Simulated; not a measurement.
**Sr2CuO3: magnetic states**

Method: DFT PBE, scalar-relativistic, plane waves, PAW.

### 1 Starting point

The structure is orthorhombic, space group Immm (No. 71). The conventional cell has a = 3.499 Å, b = 3.914 Å, c = 12.709 Å, α = 90.00°, β = 90.00°, γ = 90.00°. Sr (site symmetry mm2) has 7 O at 2.52 to 2.63 Å as nearest neighbours. Cu (site symmetry mmm) is surrounded by 4 O at 1.96 Å. Around O (site symmetry mm2) lie 1 Cu at 1.96 Å and 5 Sr at 2.52 to 2.63 Å. O (site symmetry mmm) is surrounded by 2 Cu at 1.96 Å and 4 Sr at 2.57 Å.

Structure file:

```cif
data_structure
_symmetry_space_group_name_H-M 'P 1'
_symmetry_Int_Tables_number 1
_cell_length_a 3.4990
_cell_length_b 7.8280
_cell_length_c 6.8753
_cell_angle_alpha 73.463
_cell_angle_beta 75.258
_cell_angle_gamma 90.000
_cell_volume 174.05
loop_
_atom_site_label
_atom_site_type_symbol
_atom_site_fract_x
_atom_site_fract_y
_atom_site_fract_z
_atom_site_occupancy
Sr1 Sr 0.35240 0.42620 0.29520 1
Sr2 Sr 0.35240 0.92620 0.29520 1
Sr3 Sr 0.64760 0.07380 0.70480 1
Sr4 Sr 0.64760 0.57380 0.70480 1
Cu1 Cu 0.00000 0.25000 0.00000 1
Cu2 Cu 0.00000 0.75000 0.00000 1
O1 O 0.15400 0.32700 0.69200 1
O2 O 0.15400 0.82700 0.69200 1
O3 O 0.84600 0.17300 0.30800 1
O4 O 0.84600 0.67300 0.30800 1
O5 O 0.00000 0.00000 0.00000 1
O6 O 0.00000 0.50000 0.00000 1
```

The structure comes from the Crystallography Open Database.

### 2 Single point: Sr2CuO3, moments +−

Contents of input.yaml:

```yaml
crystal:
  lattice:
    - [3.499, 0.0, 0.0]
    - [0.0, 7.828, 0.0]
    - [1.7495, 1.957, 6.3545]
  atoms:
    - { symbol: Sr, position: [0.3524, 0.4262, 0.2952] }
    - { symbol: Sr, position: [0.3524, 0.9262, 0.2952] }
    - { symbol: Sr, position: [0.6476, 0.0738, 0.7048] }
    - { symbol: Sr, position: [0.6476, 0.5738, 0.7048] }
    - { symbol: Cu, position: [0.0, 0.25, 0.0], spin: 1.0 }
    - { symbol: Cu, position: [0.0, 0.75, 0.0], spin: -1.0 }
    - { symbol: O, position: [0.154, 0.327, 0.692] }
    - { symbol: O, position: [0.154, 0.827, 0.692] }
    - { symbol: O, position: [0.846, 0.173, 0.308] }
    - { symbol: O, position: [0.846, 0.673, 0.308] }
    - { symbol: O, position: [0.0, 0.0, 0.0] }
    - { symbol: O, position: [0.0, 0.5, 0.0] }
magnetization:
  spin_polarized: true
scf:
  occupations: { method: gaussian, width: 0.02 }
output:
  forces: true
  stress: true
  eigenvalues: true
  populations: true
  write_density: true
  write_potential: true
  elf: true
  volumetric_format: npy
hamiltonian:
  xc: pbe
kpoints:
  mp_grid: { grid: [8, 4, 4] }
```

Run with:

```sh
> dft run input.yaml --threads 4 --pin off --max-ram 8192MiB --backend cpu --events-out ev --progress --plain --runs-dir out
```

What time and memory should one allow on 4 threads of Arm Neoverse V1, shared host?

About 46 s, with a peak of 1.2 GiB.
